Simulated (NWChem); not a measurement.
# C2H3AlF2 (SMILES C=[CH][Al]([F])[F]) at B3LYP/6-31G(d) (spherical functions)

Wanted: a geometry optimisation of C2H3AlF2. 

The calculation is run with NWChem 7.3.0.

5 further runs of the same task are left out: 3 that didn't finish, 2 set aside as unsound or not needed.

### Step 1. The system as given

The species is C2H3AlF2 (8 atoms), meant as a singlet with charge 0. As SMILES, `C=[CH][Al]([F])[F]`. The coordinates come from a PBE0-D4/def2-TZVP relaxation. The run starts from this shape.

Bond lengths: C1–C2 1.335 Å, C2–Al3 1.916 Å, Al3–F4 1.642 Å, Al3–F5 1.643 Å, C1–H6 1.087 Å, C1–H7 1.088 Å, C2–H8 1.089 Å. Angles: C1–C2–Al3 120.5°, C2–Al3–F4 122.8°, C2–Al3–F5 119.7°, F4–Al3–F5 117.5°, C1–C2–H8 117.7°, Al3–C2–H8 121.8°, C2–C1–H6 122.1°, C2–C1–H7 122.3°, H6–C1–H7 115.6°.

### Step 2. A structure relaxation at B3LYP/6-31G(d) (spherical functions)

nw.nw reads:

```
start nw
title "C2H3AlF2 B3LYP"
memory stack 880 mb heap 220 mb global 1100 mb
charge 0

geometry
   C     0.445300    0.001300    1.323800
   C    -0.228200   -0.569400    0.322600
   Al   -0.280600    0.251400   -1.407900
   F    -1.090500   -0.401900   -2.677800
   F     0.509600    1.669800   -1.660300
   H     0.981300    0.938700    1.198400
   H     0.494600   -0.438800    2.317600
   H    -0.739400   -1.508200    0.528100
end

basis "ao basis" spherical bse
   * library 6-31G*
end

dft
   xc b3lyp
   grid fine
   convergence energy 1e-07
   maxiter 100
   mulliken
   print low
end

driver
   maxiter 60
end

freq
   temp 3 298.15 400 700
end

task dft optimize
task dft frequencies
```

Run with:

```
$ nwchem nw.nw > nw.out
```

The log of the run:

```text
Northwest Computational Chemistry Package (NWChem) 7.3.0
             --------------------------------------------------------

           Job information
           ---------------

    nwchem branch   = 7.3.0
    use scalapack   = T
    input           = nw.nw
    prefix          = nw.
    data base       = ./nw.db
    status          = startup
    nproc           =        1

           Memory information
           ------------------

    heap     =     28835836 doubles =      220.0 Mbytes
    stack    =    115343361 doubles =      880.0 Mbytes
    global   =    144179200 doubles =     1100.0 Mbytes (distinct from heap & stack)
    total    =    288358397 doubles =     2200.0 Mbytes
    verify   = yes
    hardfail = no

           Directory information
           ---------------------

  0 permanent = .
  0 scratch   = .

                                NWChem Input Module
                                -------------------

                                  C2H3AlF2 B3LYP
                                  --------------

 Scaling coordinates for geometry "geometry" by  1.889725989
 (inverse scale =  0.529177249)

 CS  symmetry detected

          ------
          auto-z
          ------
  no constraints, skipping    0.0000000000000000
  no constraints, skipping    0.0000000000000000

                             Geometry "geometry" -> ""
                             -------------------------

 Output coordinates in angstroms (scale by  1.889725989 to convert to a.u.)

  No.       Tag          Charge          X              Y              Z
 ---- ---------------- ---------- -------------- -------------- --------------
    1 C                    6.0000     0.01394335     2.35469215     0.00000000
    2 C                    6.0000    -0.77637225     1.27900485     0.00000000
    3 Al                  13.0000    -0.02285754    -0.48261490     0.00000000
[... 4 lines of this table left out ...]
    8 H                    1.0000    -1.85251283     1.44278029     0.00000000

      Atomic Mass
      -----------

      C                 12.000000
      Al                26.981540
      F                 18.998400
      H                  1.007825

 Effective nuclear repulsion energy (a.u.)     202.2255078337

            Nuclear Dipole moment (a.u.)
            ----------------------------
        X                 Y               Z
 ---------------- ---------------- ----------------
     0.0000000000    -0.0000000000     0.0000000000

      Symmetry information
      --------------------

 Group name             Cs
 Group number              2
 Group order               2
 No. of unique centers     8

      Symmetry unique atoms

     1    2    3    4    5    6    7    8

                                Z-matrix (autoz)
                                --------

 Units are Angstrom for bonds and degrees for angles

      Type          Name      I     J     K     L     M      Value
      ----------- --------  ----- ----- ----- ----- ----- ----------
    1 Stretch                  1     2                       1.33480
    2 Stretch                  1     6                       1.08708
    3 Stretch                  1     7                       1.08801
    4 Stretch                  2     3                       1.91601
    5 Stretch                  2     8                       1.08853
    6 Stretch                  3     4                       1.64176
    7 Stretch                  3     5                       1.64316
    8 Bend                     1     2     3               120.53667
    9 Bend                     1     2     8               117.65169
   10 Bend                     2     1     6               122.06927
   11 Bend                     2     1     7               122.34691
   12 Bend                     2     3     4               122.79475
   13 Bend                     2     3     5               119.69447
   14 Bend                     3     2     8               121.81164
   15 Bend                     4     3     5               117.51078
   16 Bend                     6     1     7               115.58383
   17 Torsion                  1     2     3     4         180.00000
   18 Torsion                  1     2     3     5           0.00000
   19 Torsion                  3     2     1     6           0.00000
   20 Torsion                  3     2     1     7         180.00000
   21 Torsion                  4     3     2     8           0.00000
   22 Torsion                  5     3     2     8         180.00000
   23 Torsion                  6     1     2     8         180.00000
   24 Torsion                  7     1     2     8           0.00000

            XYZ format geometry
            -------------------
     8
 geometry
 C                     0.01394335     2.35469215     0.00000000
 C                    -0.77637225     1.27900485     0.00000000
 Al                   -0.02285754    -0.48261490     0.00000000
[... 4 lines of this table left out ...]
 H                    -1.85251283     1.44278029     0.00000000

[... 177 lines left out ...]
         Total DFT energy =     -520.255049235037
[... 2 lines left out ...]
    Exchange-Corr. energy =      -51.757788225033
[... 51 lines left out ...]
@    0    -520.25504924  0.0D+00  0.01104  0.00315  0.00000  0.00000     14.2
[... 54 lines left out ...]
      One electron energy =    -1122.050087456106
[... 2 lines left out ...]
 Nuclear repulsion energy =      201.376807595938
[... 71 lines left out ...]
            Nuclear Dipole moment (a.u.)
[... 39 lines left out ...]
@    1    -520.25530014 -2.5D-04  0.00232  0.00089  0.01031  0.02636     24.0
[... 53 lines left out ...]
      One electron energy =    -1121.558364434244
[... 2 lines left out ...]
 Nuclear repulsion energy =      201.131834777964
[... 71 lines left out ...]
            Nuclear Dipole moment (a.u.)
[... 49 lines left out ...]
      One electron energy =    -1121.395827547495
[... 2 lines left out ...]
 Nuclear repulsion energy =      201.049884463919
[... 101 lines left out ...]
         Total DFT energy =     -520.255330547049
[... 2 lines left out ...]
    Exchange-Corr. energy =      -51.738114876078
[... 39 lines left out ...]
 new step= 1.00                   predicted energy=   -520.255331
[... 56 lines left out ...]
         Total DFT energy =   -520.255330547049
[... 35 lines left out ...]
@    3    -520.25533055 -1.3D-06  0.00032  0.00008  0.00064  0.00178     42.9
[... 146 lines left out ...]
   convergence    iter        energy       DeltaE   RMS-Dens  Diis-err    time
[... 6 lines left out ...]
           Coulomb energy =      451.831640846726
[... 38 lines left out ...]
 stpr_wrt_fd_dipole: overwrite of existing file./nw.fd_ddipole
[... 39 lines left out ...]
 Derivative Dipole
[... 3 lines left out ...]
 d_dipole_x/<atom=   1,y> =    -0.0637     [   -0.3058]
[... 2 lines left out ...]
 d_dipole_x/<atom=   2,y> =    -0.1481     [   -0.7111]
[... 2 lines left out ...]
 d_dipole_x/<atom=   3,y> =     0.0491     [    0.2358]
[... 2 lines left out ...]
 d_dipole_x/<atom=   4,y> =    -0.0909     [   -0.4364]
[... 2 lines left out ...]
 d_dipole_x/<atom=   5,y> =     0.0826     [    0.3965]
[... 2 lines left out ...]
 d_dipole_x/<atom=   6,y> =     0.0216     [    0.1038]
[... 2 lines left out ...]
 d_dipole_x/<atom=   7,y> =     0.0311     [    0.1495]
[... 2 lines left out ...]
 d_dipole_x/<atom=   8,y> =     0.1182     [    0.5676]
[... 3 lines left out ...]
 d_dipole_y/<atom=   1,x> =     0.1990     [    0.9558]
[... 2 lines left out ...]
 d_dipole_y/<atom=   2,x> =    -0.1844     [   -0.8855]
[... 2 lines left out ...]
 d_dipole_y/<atom=   3,x> =    -0.1544     [   -0.7417]
[... 2 lines left out ...]
 d_dipole_y/<atom=   4,x> =    -0.0886     [   -0.4257]
[... 2 lines left out ...]
 d_dipole_y/<atom=   5,x> =     0.1913     [    0.9189]
[... 2 lines left out ...]
 d_dipole_y/<atom=   6,x> =    -0.0113     [   -0.0545]
[... 2 lines left out ...]
 d_dipole_y/<atom=   7,x> =     0.0260     [    0.1251]
[... 2 lines left out ...]
 d_dipole_y/<atom=   8,x> =     0.0224     [    0.1076]
[... 3 lines left out ...]
 Z vector of derivative dipole (au) [debye/angstrom]
[... 2 lines left out ...]
 d_dipole_z/<atom=   1,z> =    -0.2320     [   -1.1142]
[... 2 lines left out ...]
 d_dipole_z/<atom=   2,z> =    -0.4713     [   -2.2638]
[... 2 lines left out ...]
 d_dipole_z/<atom=   3,z> =     1.2148     [    5.8347]
[... 2 lines left out ...]
 d_dipole_z/<atom=   4,z> =    -0.4627     [   -2.2226]
[... 2 lines left out ...]
 d_dipole_z/<atom=   5,z> =    -0.4578     [   -2.1991]
[... 2 lines left out ...]
 d_dipole_z/<atom=   6,z> =     0.1051     [    0.5046]
[... 2 lines left out ...]
 d_dipole_z/<atom=   7,z> =     0.1866     [    0.8961]
[... 2 lines left out ...]
 d_dipole_z/<atom=   8,z> =     0.1175     [    0.5642]
[... 116 lines left out ...]
          MASS-WEIGHTED PROJECTED HESSIAN (Hartree/Bohr/Bohr/Kamu)
[... 2 lines left out ...]
               1            2            3            4            5            6            7            8            9           10
   ----- ----- ----- ----- -----
    1    5.86309D+01
    2    8.28975D+00  6.25394D+01
    3   -7.10564D-08  1.18552D-07  9.82698D+00
    4   -2.12234D+01 -1.86553D+01 -6.31063D-08  5.26044D+01
[... 19 lines of this table left out ...]
   24    1.39565D-06 -8.65858D-07  9.82828D-01  1.25420D-06 -8.06563D-07 -9.88892D+00 -7.29154D-07 -2.13188D-06  5.38321D-03  1.44053D-06

              11           12           13           14           15           16           17           18           19           20
   ----- ----- ----- ----- -----
   11    1.19479D+01
   12    3.70331D-07  3.29180D-01
   13   -9.46812D-02  1.36784D-06  1.65857D+01
   14    1.42473D-01 -6.02385D-07 -1.77598D+00  1.25599D+00
[... 9 lines of this table left out ...]
   24   -1.00407D-06 -5.80559D-02 -5.99843D-06  6.96822D-06  2.47275D-01  4.79001D-06 -3.03712D-06  1.39980D+01  4.84600D-06 -2.97455D-06

              21           22           23           24
   ----- ----- ----- ----- -----
   21    2.31922D+01
   22    1.12472D-06  3.38961D+02
   23   -1.63547D-06 -4.29215D+01  5.54615D+01
   24   -9.81858D+00  4.78247D-06 -3.08165D-06  2.57028D+01

 center of mass
 --------------
 x =   0.03629021 y =  -0.21778640 z =   0.00000000

 moments of inertia (a.u.)
 ------------------
         662.450350436859          -0.540359226395           0.000000000000
          -0.540359226395         281.561578341539           0.000000000000
           0.000000000000           0.000000000000         944.011928778398

 Rotational Constants
 --------------------
 A=   0.213809 cm-1  (  0.307616 K)
 B=   0.090875 cm-1  (  0.130746 K)
 C=   0.063771 cm-1  (  0.091750 K)

 Temperature                      =   298.15K
 frequency scaling parameter      =   1.0000

 Zero-Point correction to Energy  =   29.844 kcal/mol  (  0.047560 au)
 Thermal correction to Energy     =   33.782 kcal/mol  (  0.053834 au)
 Thermal correction to Enthalpy   =   34.374 kcal/mol  (  0.054778 au)

 Total Entropy                    =   79.327 cal/mol-K
   - Translational                =   39.452 cal/mol-K (mol. weight =  92.0018)
   - Rotational                   =   26.656 cal/mol-K (symmetry #  =        1)
   - Vibrational                  =   13.220 cal/mol-K

 Cv (constant volume heat capacity) =   19.664 cal/mol-K
   - Translational                  =    2.979 cal/mol-K
   - Rotational                     =    2.979 cal/mol-K
   - Vibrational                    =   13.705 cal/mol-K

 Temperature                      =   400.00K
 frequency scaling parameter      =   1.0000

 Zero-Point correction to Energy  =   29.844 kcal/mol  (  0.047560 au)
 Thermal correction to Energy     =   35.965 kcal/mol  (  0.057314 au)
 Thermal correction to Enthalpy   =   36.759 kcal/mol  (  0.058580 au)

 Total Entropy                    =   86.186 cal/mol-K
   - Translational                =   40.911 cal/mol-K (mol. weight =  92.0018)
   - Rotational                   =   27.532 cal/mol-K (symmetry #  =        1)
   - Vibrational                  =   17.743 cal/mol-K

 Cv (constant volume heat capacity) =   23.105 cal/mol-K
   - Translational                  =    2.979 cal/mol-K
   - Rotational                     =    2.979 cal/mol-K
   - Vibrational                    =   17.146 cal/mol-K

 Temperature                      =   700.00K
 frequency scaling parameter      =   1.0000

 Zero-Point correction to Energy  =   29.844 kcal/mol  (  0.047560 au)
 Thermal correction to Energy     =   44.011 kcal/mol  (  0.070135 au)
 Thermal correction to Enthalpy   =   45.401 kcal/mol  (  0.072351 au)

 Total Entropy                    =  102.131 cal/mol-K
   - Translational                =   43.690 cal/mol-K (mol. weight =  92.0018)
   - Rotational                   =   29.199 cal/mol-K (symmetry #  =        1)
   - Vibrational                  =   29.242 cal/mol-K

 Cv (constant volume heat capacity) =   29.795 cal/mol-K
   - Translational                  =    2.979 cal/mol-K
   - Rotational                     =    2.979 cal/mol-K
   - Vibrational                    =   23.836 cal/mol-K

          -------------------------------------------------
          NORMAL MODE EIGENVECTORS IN CARTESIAN COORDINATES
          -------------------------------------------------
             (Projected Frequencies expressed in cm-1)

                    1           2           3           4           5           6

 P.Frequency        0.00        0.00        0.00        0.00        0.00        0.00

           1    -0.00000    -0.00000    -0.00000    -0.07504    -0.10132     0.13494
[... 22 lines of this table left out ...]
          24    -0.15415    -0.08038     0.19646    -0.00000    -0.00000    -0.00000

                    7           8           9          10          11          12

 P.Frequency       96.65      114.13      245.38      251.67      329.46      473.28

           1    -0.00001    -0.12541     0.00865    -0.00000     0.00009     0.00000
[... 22 lines of this table left out ...]
          24     0.35426    -0.00002     0.00000    -0.33815     0.00000     0.34368

                   13          14          15          16          17          18

 P.Frequency      602.81      841.14      940.96     1014.50     1021.88     1064.15

           1     0.00455     0.00358     0.00696     0.00000     0.04835     0.00000
[... 22 lines of this table left out ...]
          24    -0.00000    -0.00000    -0.00000     0.11159    -0.00000     0.74364

                   19          20          21          22          23          24

 P.Frequency     1295.01     1458.14     1658.70     3128.51     3142.27     3207.83

           1     0.10933     0.02038     0.10670    -0.02080    -0.02601     0.07839
[... 22 lines of this table left out ...]
          24     0.00000     0.00000    -0.00000     0.00000    -0.00000    -0.00000

 ----------------------------------------------------------------------------
 Normal Eigenvalue ||    Projected Derivative Dipole Moments (debye/angs)
  Mode   [cm**-1]  ||      [d/dqX]             [d/dqY]           [d/dqZ]
 ------ ---------- || ------------------ ------------------ -----------------
    1        0.000 ||      -0.000              -0.000            -0.101
    2        0.000 ||       0.000              -0.000             0.075
    3        0.000 ||      -0.000               0.000             0.131
[... 20 lines of this table left out ...]
   24     3207.831 ||       0.481              -0.315            -0.000
 ----------------------------------------------------------------------------

 ----------------------------------------------------------------------------
 Normal Eigenvalue ||           Projected Infra Red Intensities
  Mode   [cm**-1]  || [atomic units] [(debye/angs)**2] [(KM/mol)] [arbitrary]
 ------ ---------- || -------------- ----------------- ---------- -----------
    1        0.000 ||    0.000439           0.010         0.428       0.182
    2        0.000 ||    0.000245           0.006         0.239       0.101
    3        0.000 ||    0.000747           0.017         0.728       0.309
[... 20 lines of this table left out ...]
   24     3207.831 ||    0.014337           0.331        13.976       5.939
 ----------------------------------------------------------------------------

 vib:animation  F

 Task  times  cpu:      142.1s     wall:      142.1s
 Total times  cpu:      185.0s     wall:      185.0s
```

Run time: 3.1 min. Hardware: 1 thread of Intel Xeon at 2.60GHz (Ice Lake), shared host; peak memory 0.17 GiB.

Steps, from the record of the run:

```
step  energy from the first frame kept (eV)
   0                                 0.0000
   1                                -0.0068
   2                                -0.0076
   3                                -0.0077
```

After the run. Bond lengths: C1–C2 1.344 Å, C2–Al3 1.925 Å, Al3–F4 1.653 Å, Al3–F5 1.654 Å, C1–H6 1.089 Å, C1–H7 1.091 Å, C2–H8 1.091 Å. Angles: C1–C2–Al3 120.6°, C2–Al3–F4 123.1°, C2–Al3–F5 119.6°, F4–Al3–F5 117.3°, C1–C2–H8 117.6°, Al3–C2–H8 121.8°, C2–C1–H6 122.2°, C2–C1–H7 122.6°, H6–C1–H7 115.2°.

### Step 3. What came out

Level: B3LYP/6-31G* (spherical functions).

```
                                                 quantity             value
                                  total energy at the end     -520.25533 Eh
                               lowest harmonic wavenumber           97 cm⁻¹
                              highest harmonic wavenumber         3208 cm⁻¹
                                        zero-point energy      124.9 kJ/mol
ideal-gas entropy at 298.15 K (symmetry number 1 as used)  79.3 cal/(mol K)
```

In words: At the final geometry: Bond lengths: C1–C2 1.344 Å, C2–Al3 1.925 Å, Al3–F4 1.653 Å, Al3–F5 1.654 Å, C1–H6 1.089 Å, C1–H7 1.091 Å, C2–H8 1.091 Å. Angles: C1–C2–Al3 120.6°, C2–Al3–F4 123.1°, C2–Al3–F5 119.6°, F4–Al3–F5 117.3°, C1–C2–H8 117.6°, Al3–C2–H8 121.8°, C2–C1–H6 122.2°, C2–C1–H7 122.6°, H6–C1–H7 115.2°. All 18 modes are real, so the shape is a minimum at this level. The optimisation took 4 steps and changed the energy by -0.008 eV. Mulliken charges run from -0.46 on F5 to +1.00 on Al3.
